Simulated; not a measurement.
# CH4AlBrF2O: two geometries relaxed

Are the two ends of the reaction (exchange4) separate minima, and which lies lower? Each is relaxed from a guess. Meant to form: Al1–Br7, H6–O2; to break: Al1–O2, H6–Br7. The start is a guess near the saddle point, from which both ends are pulled out.

Method: RKS PBE-D4/def2-SVP.

## (1) The system as given

Bond lengths: Al1–O2 2.179 Å, O2–C3 1.403 Å, Al1–F4 1.637 Å, Al1–F5 1.636 Å, Al1–Br7 2.812 Å, C3–H8 1.093 Å, C3–H9 1.094 Å, C3–H10 1.090 Å. Angles: Al1–O2–C3 149.0°, O2–Al1–F4 111.9°, O2–Al1–F5 109.3°, O2–Al1–Br7 73.6°, F4–Al1–F5 126.0°, F4–Al1–Br7 114.0°, F5–Al1–Br7 109.9°, O2–C3–H8 110.6°, O2–C3–H9 109.6°, O2–C3–H10 108.3°, H8–C3–H9 110.0°, H8–C3–H10 109.2°, H9–C3–H10 109.2°.

As a file:

```xyz
10

Al   -1.2367    1.2555   -0.5636
O     0.2382   -0.1399    0.2279
C     0.5640   -1.4416    0.6384
F    -2.0302    0.6388   -1.8558
F    -1.9127    2.0871    0.6731
H     1.1739    0.6065   -0.1912
Br    1.2866    2.3341   -1.1769
H     1.1008   -1.9705   -0.1530
H     1.1782   -1.3979    1.5422
H    -0.3619   -1.9720    0.8588
```

## (2) A restrained relaxation towards end A

Springs on the bonds that form and break draw the guess towards this end; the thresholds are loose.

Input file input.yaml:

```yaml
crystal:
  periodic: [false, false, false]
  atoms:
    - { symbol: Al, position_ang: [-1.2367, 1.2555, -0.5636] }
    - { symbol: O, position_ang: [0.2382, -0.1399, 0.2279] }
    - { symbol: C, position_ang: [0.564, -1.4416, 0.6384] }
    - { symbol: F, position_ang: [-2.0302, 0.6388, -1.8558] }
    - { symbol: F, position_ang: [-1.9127, 2.0871, 0.6731] }
    - { symbol: H, position_ang: [1.1739, 0.6065, -0.1912] }
    - { symbol: Br, position_ang: [1.2866, 2.3341, -1.1769] }
    - { symbol: H, position_ang: [1.1008, -1.9705, -0.153] }
    - { symbol: H, position_ang: [1.1782, -1.3979, 1.5422] }
    - { symbol: H, position_ang: [-0.3619, -1.972, 0.8588] }
basis:
  gaussian: { orbitals: def2-SVP }
hamiltonian:
  xc: pbe
  dispersion: d4
relax:
  f_tol: 0.15
  max_steps: 25
  restrain:
    - { distance: [0, 6], at: 3.71, k: 30.0 }
    - { distance: [5, 1], at: 2.27, k: 30.0 }
    - { distance: [0, 1], at: 1.87, k: 30.0 }
    - { distance: [5, 6], at: 1.51, k: 30.0 }
```

Run with:

```bash
$ dft run input.yaml --threads 4 --pin off --max-ram 5120MiB --backend cpu --events-out ev --progress --plain --runs-dir out
```

Standard output, cut to the lines that bear on the results:

```text
Warning: RAYON_NUM_THREADS=4 ignored (pool sized by the plan → 4); use --threads N
[...]
Functional definition: PBE
[...]
1367 factors; their error is unknown
[...]
mean field -85190.81540825 eV, -3130.7047218446 hartree, gradient 7.6e-5 eV, S^2 0.000000; 0 other end points of the search recorded, 0 dependent functions left out
[...]
reference -85190.81545363 eV, -3130.7047235124 hartree; 42, 42 occupied and 84, 84 virtual orbitals, 1367 factors
relax step   1: F+E_penalty+E_count = -85191.01263877 eV  Δ(F+E_penalty+E_count) = +0.000e0 eV  max|allowed force component| = 3.798e0 eV/Å  E_restraint = 32.07639446 eV  max|allowed force component, restraints' pulls added| = 2.893e1 eV/Å  Δτ_max = 0.0000 Å  (28 SCF iters, accepted)
[...]
relax step   7: F+E_penalty+E_count = -85190.98966532 eV  Δ(F+E_penalty+E_count) = -1.308e-2 eV  max|allowed force component| = 1.807e0 eV/Å  E_restraint = 0.09871342 eV  max|allowed force component, restraints' pulls added| = 3.412e-1 eV/Å  Δτ_max = 0.0820 Å  (30 SCF iters, accepted)
[...]
relax step   8: F+E_penalty+E_count = -85191.02622198 eV  Δ(F+E_penalty+E_count) = -3.656e-2 eV  max|allowed force component| = 1.724e0 eV/Å  E_restraint = 0.08935919 eV  max|allowed force component, restraints' pulls added| = 2.696e-1 eV/Å  Δτ_max = 0.1201 Å  (30 SCF iters, accepted)
  distance Al 0 - Br 6 = 3.7069 Å
  distance H 5 - O 1 = 2.2604 Å
  distance Al 0 - O 1 = 1.7980 Å
  distance H 5 - Br 6 = 1.4840 Å
[...]
1367 factors; their error is unknown
mean field -85190.84869225 eV, -3130.7059450089 hartree, gradient 2.1e-5 eV, S^2 0.000000; 0 other end points of the search recorded, 0 dependent functions left out
```

## (3) The log goes on: pulled along the bonds that form and break, towards end A

The log, continued:

```text
the calculation of the forces begins
reference -85190.84873635 eV, -3130.7059466297 hartree; 42, 42 occupied and 84, 84 virtual orbitals, 1367 factors
relax step   9: F+E_penalty+E_count = -85191.04574562 eV  Δ(F+E_penalty+E_count) = -1.952e-2 eV  max|allowed force component| = 1.667e0 eV/Å  E_restraint = 0.06781463 eV  max|allowed force component, restraints' pulls added| = 1.249e-1 eV/Å  Δτ_max = 0.1894 Å  (30 SCF iters, accepted)
  distance Al 0 - Br 6 = 3.7026 Å
  distance H 5 - O 1 = 2.2636 Å
  distance Al 0 - O 1 = 1.8075 Å
  distance H 5 - Br 6 = 1.4872 Å
these checks for a lower state are left out or cut short: starts, cluster_reference, orbital_swaps, neighbouring_geometries, increment
1367 factors; their error is unknown
mean field -85190.81383161 eV, -3130.7046639041 hartree, gradient 1.2e-5 eV, S^2 0.000000; 0 other end points of the search recorded, 0 dependent functions left out
the calculation of the forces begins
reference -85190.81387579 eV, -3130.7046655278 hartree; 42, 42 occupied and 84, 84 virtual orbitals, 1367 factors
relax step  10: F+E_penalty+E_count = -85191.01149740 eV  Δ(F+E_penalty+E_count) = +3.425e-2 eV  max|allowed force component| = 1.471e0 eV/Å  E_restraint = 0.03800397 eV  max|allowed force component, restraints' pulls added| = 6.825e-1 eV/Å  Δτ_max = 0.1924 Å  (36 SCF iters, rejected (line search))
  distance Al 0 - Br 6 = 3.7009 Å
  distance H 5 - O 1 = 2.2663 Å
  distance Al 0 - O 1 = 1.8209 Å
  distance H 5 - Br 6 = 1.5052 Å
these checks for a lower state are left out or cut short: starts, cluster_reference, orbital_swaps, neighbouring_geometries, increment
1367 factors; their error is unknown
mean field -85190.85965808 eV, -3130.7063479959 hartree, gradient 2.3e-5 eV, S^2 0.000000; 0 other end points of the search recorded, 0 dependent functions left out
the calculation of the forces begins
reference -85190.85970221 eV, -3130.7063496176 hartree; 42, 42 occupied and 84, 84 virtual orbitals, 1367 factors
relax step  11: F+E_penalty+E_count = -85191.05761982 eV  Δ(F+E_penalty+E_count) = -1.187e-2 eV  max|allowed force component| = 1.834e0 eV/Å  E_restraint = 0.06777653 eV  max|allowed force component, restraints' pulls added| = 2.088e-1 eV/Å  Δτ_max = 0.0937 Å  (29 SCF iters, accepted)
  distance Al 0 - Br 6 = 3.7020 Å
  distance H 5 - O 1 = 2.2629 Å
  distance Al 0 - O 1 = 1.8078 Å
  distance H 5 - Br 6 = 1.4867 Å
these checks for a lower state are left out or cut short: starts, cluster_reference, orbital_swaps, neighbouring_geometries, increment
1367 factors; their error is unknown
mean field evaluation 96: about -85190.8696 eV, gradient 8.9e-5 eV
mean field -85190.86955889 eV, -3130.7067118439 hartree, gradient 1.9e-5 eV, S^2 0.000000; 0 other end points of the search recorded, 0 dependent functions left out
the calculation of the forces begins
reference -85190.86960312 eV, -3130.7067134694 hartree; 42, 42 occupied and 84, 84 virtual orbitals, 1367 factors
relax step  12: F+E_penalty+E_count = -85191.06828119 eV  Δ(F+E_penalty+E_count) = -1.066e-2 eV  max|allowed force component| = 1.683e0 eV/Å  E_restraint = 0.06715562 eV  max|allowed force component, restraints' pulls added| = 1.494e-1 eV/Å  Δτ_max = 0.0998 Å  (29 SCF iters, accepted)
  distance Al 0 - Br 6 = 3.7021 Å
  distance H 5 - O 1 = 2.2626 Å
  distance Al 0 - O 1 = 1.8082 Å
  distance H 5 - Br 6 = 1.4867 Å
these checks for a lower state are left out or cut short: starts, cluster_reference, orbital_swaps, neighbouring_geometries, increment
1367 factors; their error is unknown
mean field -85190.85272612 eV, -3130.7060932511 hartree, gradient 1.0e-5 eV, S^2 0.000000; 0 other end points of the search recorded, 0 dependent functions left out
the calculation of the forces begins
reference -85190.85277008 eV, -3130.7060948666 hartree; 42, 42 occupied and 84, 84 virtual orbitals, 1367 factors
relax step  13: F+E_penalty+E_count = -85191.05355616 eV  Δ(F+E_penalty+E_count) = +1.473e-2 eV  max|allowed force component| = 1.524e0 eV/Å  E_restraint = 0.05858396 eV  max|allowed force component, restraints' pulls added| = 4.806e-1 eV/Å  Δτ_max = 0.1484 Å  (30 SCF iters, rejected (line search))
  distance Al 0 - Br 6 = 3.7046 Å
  distance H 5 - O 1 = 2.2632 Å
  distance Al 0 - O 1 = 1.8103 Å
  distance H 5 - Br 6 = 1.4939 Å
these checks for a lower state are left out or cut short: starts, cluster_reference, orbital_swaps, neighbouring_geometries, increment
1367 factors; their error is unknown
mean field -85190.87426209 eV, -3130.7068846832 hartree, gradient 2.0e-5 eV, S^2 0.000000; 0 other end points of the search recorded, 0 dependent functions left out
the calculation of the forces begins
reference -85190.87430630 eV, -3130.7068863080 hartree; 42, 42 occupied and 84, 84 virtual orbitals, 1367 factors
relax step  14: F+E_penalty+E_count = -85191.07360858 eV  Δ(F+E_penalty+E_count) = -5.327e-3 eV  max|allowed force component| = 1.429e0 eV/Å  E_restraint = 0.06482449 eV  max|allowed force component, restraints' pulls added| = 1.217e-1 eV/Å  Δτ_max = 0.0721 Å  (29 SCF iters, accepted)
  distance Al 0 - Br 6 = 3.7027 Å
  distance H 5 - O 1 = 2.2638 Å
  distance Al 0 - O 1 = 1.8089 Å
  distance H 5 - Br 6 = 1.4877 Å
1367 factors; their error is unknown
mean field evaluation 128: about -85190.8743 eV, gradient 2.2e-2 eV
mean field -85190.87426209 eV, -3130.7068846832 hartree, gradient 2.0e-5 eV, S^2 0.000000; 1 other end points of the search recorded, 0 dependent functions left out
the calculation of the forces begins
reference -85190.87430630 eV, -3130.7068863080 hartree; 42, 42 occupied and 84, 84 virtual orbitals, 1367 factors
Total energy: -85191.07365279 eV, -3130.7142121564 hartree
Atom 0 at    -1.328505     0.790577    -0.251955 Å, force     1.429205    -0.732631     0.845556 eV/Å
Atom 1 at     0.015459    -0.017626     0.649548 Å, force    -1.231466     0.922834    -0.996727 eV/Å
Atom 2 at     0.370971    -1.390105     0.573487 Å, force     0.040780     0.026193    -0.038662 eV/Å
Atom 3 at    -2.054325     0.048053    -1.556225 Å, force     0.069736     0.052317     0.076083 eV/Å
Atom 4 at    -1.932937     2.211594     0.365746 Å, force     0.060359    -0.071910    -0.050547 eV/Å
Atom 5 at     1.606167     1.346290    -0.207290 Å, force    -0.001930     0.413777    -0.477263 eV/Å
Atom 6 at     1.871424     2.347003    -1.275678 Å, force    -0.336544    -0.651987     0.626303 eV/Å
Atom 7 at     0.801153    -1.669941    -0.417837 Å, force    -0.038340     0.024212     0.054728 eV/Å
Atom 8 at     1.142163    -1.598752     1.346611 Å, force    -0.013634    -0.002589    -0.021957 eV/Å
Atom 9 at    -0.491370    -2.066992     0.773493 Å, force     0.021834     0.019784    -0.017514 eV/Å
Dipole moment:     0.136950    -0.440820     0.132609 e Å
```

Run time: 12 s. Hardware: 4 threads of Intel Xeon 6975P-C (Granite Rapids), shared host; peak memory 0.21 GiB.

The steps of the relaxation:

```
step  energy from step 1 (eV)  largest force component (eV/Å)
   1                   0.0000                          3.7977
   2                   0.6877                          3.8519
   3                   0.7444                          3.6188
   4                   0.3730                          2.8532
   5                   0.0565                          1.7018
   6                   0.0361                          1.6855
   7                   0.0230                          1.8072
   8                  -0.0136                          1.7244
   9                  -0.0331                          1.6668
 10x                   0.0011                          1.4711
  11                  -0.0450                          1.8339
  12                  -0.0556                          1.6826
 13x                  -0.0409                          1.5244
  14                  -0.0610                          1.4292
```

Step 1 is the start. 2 steps were tried and not accepted (10, 13; marked x where the table lists them). Energies and forces in the table leave out the springs, which the log lists apart; the run stops on the force with the springs' pull added.

After: Bond lengths: Al1–O2 1.809 Å, O2–C3 1.420 Å, Al1–F4 1.667 Å, Al1–F5 1.663 Å, H6–Br7 1.488 Å, C3–H8 1.116 Å, C3–H9 1.112 Å, C3–H10 1.114 Å. Angles: Al1–O2–C3 126.2°, O2–Al1–F4 121.0°, O2–Al1–F5 117.8°, F4–Al1–F5 120.9°, O2–C3–H8 112.7°, O2–C3–H9 108.5°, O2–C3–H10 112.6°, H8–C3–H9 107.6°, H8–C3–H10 107.8°, H9–C3–H10 107.3°.

Pairs that crossed the distance rule for bonds on the way: came closer H6–Br7; moved apart Al1–Br7.

## (4) End point A

It starts where the restrained run ended.

Input file input.yaml:

```yaml
crystal:
  periodic: [false, false, false]
  atoms:
    - { symbol: Al, position_ang: [-1.328505, 0.790577, -0.251955] }
    - { symbol: O, position_ang: [0.015459, -0.017626, 0.649548] }
    - { symbol: C, position_ang: [0.370971, -1.390105, 0.573487] }
    - { symbol: F, position_ang: [-2.054325, 0.048053, -1.556225] }
    - { symbol: F, position_ang: [-1.932937, 2.211594, 0.365746] }
    - { symbol: H, position_ang: [1.606167, 1.34629, -0.20729] }
    - { symbol: Br, position_ang: [1.871424, 2.347003, -1.275678] }
    - { symbol: H, position_ang: [0.801153, -1.669941, -0.417837] }
    - { symbol: H, position_ang: [1.142163, -1.598752, 1.346611] }
    - { symbol: H, position_ang: [-0.49137, -2.066992, 0.773493] }
basis:
  gaussian: { orbitals: def2-SVP }
hamiltonian:
  xc: pbe
  dispersion: d4
relax:
  f_tol: 0.03
  max_steps: 50
```

Run with:

```bash
$ dft run input.yaml --threads 4 --pin off --max-ram 5120MiB --backend cpu --events-out ev --progress --plain --runs-dir out
```

Standard output, cut to the lines that bear on the results:

```text
Warning: RAYON_NUM_THREADS=4 ignored (pool sized by the plan → 4); use --threads N
[...]
[... 1 set-up line as earlier in the session ...]
[...]
1367 factors; their error is unknown
[...]
mean field -85190.87426077 eV, -3130.7068846346 hartree, gradient 3.0e-5 eV, S^2 0.000000; 0 other end points of the search recorded, 0 dependent functions left out
[...]
reference -85190.87430485 eV, -3130.7068862546 hartree; 42, 42 occupied and 84, 84 virtual orbitals, 1367 factors
relax step   1: F+E_penalty+E_count = -85191.07360725 eV  Δ(F+E_penalty+E_count) = +0.000e0 eV  max|allowed force component| = 1.429e0 eV/Å  Δτ_max = 0.0000 Å  (29 SCF iters, accepted)
[...]
relax step   5: F+E_penalty+E_count = -85191.64543673 eV  Δ(F+E_penalty+E_count) = -1.203e-1 eV  max|allowed force component| = 7.613e-1 eV/Å  Δτ_max = 0.1927 Å  (30 SCF iters, accepted)
[...]
Total energy: -85192.76746703 eV, -3130.7764586817 hartree
Atom 0 at    -0.799261     1.206301    -0.550301 Å, force     0.012834     0.023983     0.018719 eV/Å
Atom 1 at     0.422238     0.154539     0.547361 Å, force    -0.002138    -0.021599    -0.008513 eV/Å
Atom 2 at     0.396090    -1.296219     0.522944 Å, force     0.001488     0.012706     0.004564 eV/Å
Atom 3 at    -1.496001    -0.064000    -1.406491 Å, force    -0.009341    -0.014300    -0.011172 eV/Å
Atom 4 at    -1.795248     2.016480     0.527366 Å, force     0.006698    -0.005154    -0.007607 eV/Å
Atom 5 at     1.328061     0.500488     0.392936 Å, force     0.001630     0.005149     0.003242 eV/Å
Atom 6 at     0.831032     2.437577    -1.587278 Å, force    -0.007226    -0.003240     0.002333 eV/Å
Atom 7 at     0.846645    -1.680040    -0.413241 Å, force    -0.003344     0.000538     0.002794 eV/Å
Atom 8 at     0.932852    -1.683613     1.409812 Å, force    -0.001949     0.004106    -0.002767 eV/Å
Atom 9 at    -0.666207    -1.591412     0.556793 Å, force     0.001349    -0.002188    -0.001592 eV/Å
Dipole moment:     0.721846    -0.804679     0.443586 e Å
```

It took 17 s on 4 threads of Intel Xeon 6975P-C (Granite Rapids), shared host; peak memory 0.21 GiB.

The steps of the relaxation:

```
step  energy from step 1 (eV)  largest force component (eV/Å)
   1                   0.0000                          1.4294
   2                  -0.1824                          0.7592
   3                  -0.3054                          0.3865
   4                  -0.4515                          0.5976
   5                  -0.5718                          0.7613
   6                  -0.7358                          1.1834
   7                  -1.1040                          1.3557
  8x                  -1.0744                          5.1954
   9                  -1.3310                          0.9521
  10                  -1.4808                          0.6813
  11                  -1.5925                          0.5704
  12                  -1.6465                          0.1843
  13                  -1.6766                          0.5011
  14                  -1.6789                          0.2892
  15                  -1.6907                          0.1205
  16                  -1.6923                          0.0665
  17                  -1.6933                          0.0183
  18                  -1.6937                          0.0304
  19                  -1.6938                          0.0240
```

Step 1 is the start. 1 step was tried and not accepted (8; marked x where the table lists them).

After: Bond lengths: Al1–O2 1.950 Å, O2–C3 1.451 Å, Al1–F4 1.683 Å, Al1–F5 1.676 Å, O2–H6 0.982 Å, Al1–Br7 2.291 Å, C3–H8 1.108 Å, C3–H9 1.107 Å, C3–H10 1.103 Å. Angles (14 of 15 angles, heavy atoms first): Al1–O2–C3 121.2°, O2–Al1–F4 98.0°, O2–Al1–F5 105.7°, O2–Al1–Br7 95.7°, F4–Al1–F5 116.5°, F4–Al1–Br7 118.0°, F5–Al1–Br7 117.0°, Al1–O2–H6 107.4°, C3–O2–H6 111.5°, O2–C3–H8 110.7°, O2–C3–H9 109.1°, O2–C3–H10 106.5°, H8–C3–H9 111.0°, H8–C3–H10 109.0°.

Pairs that crossed the distance rule for bonds on the way: came closer Al1–Br7, O2–H6; moved apart H6–Br7.

[end of part 1 of 2]
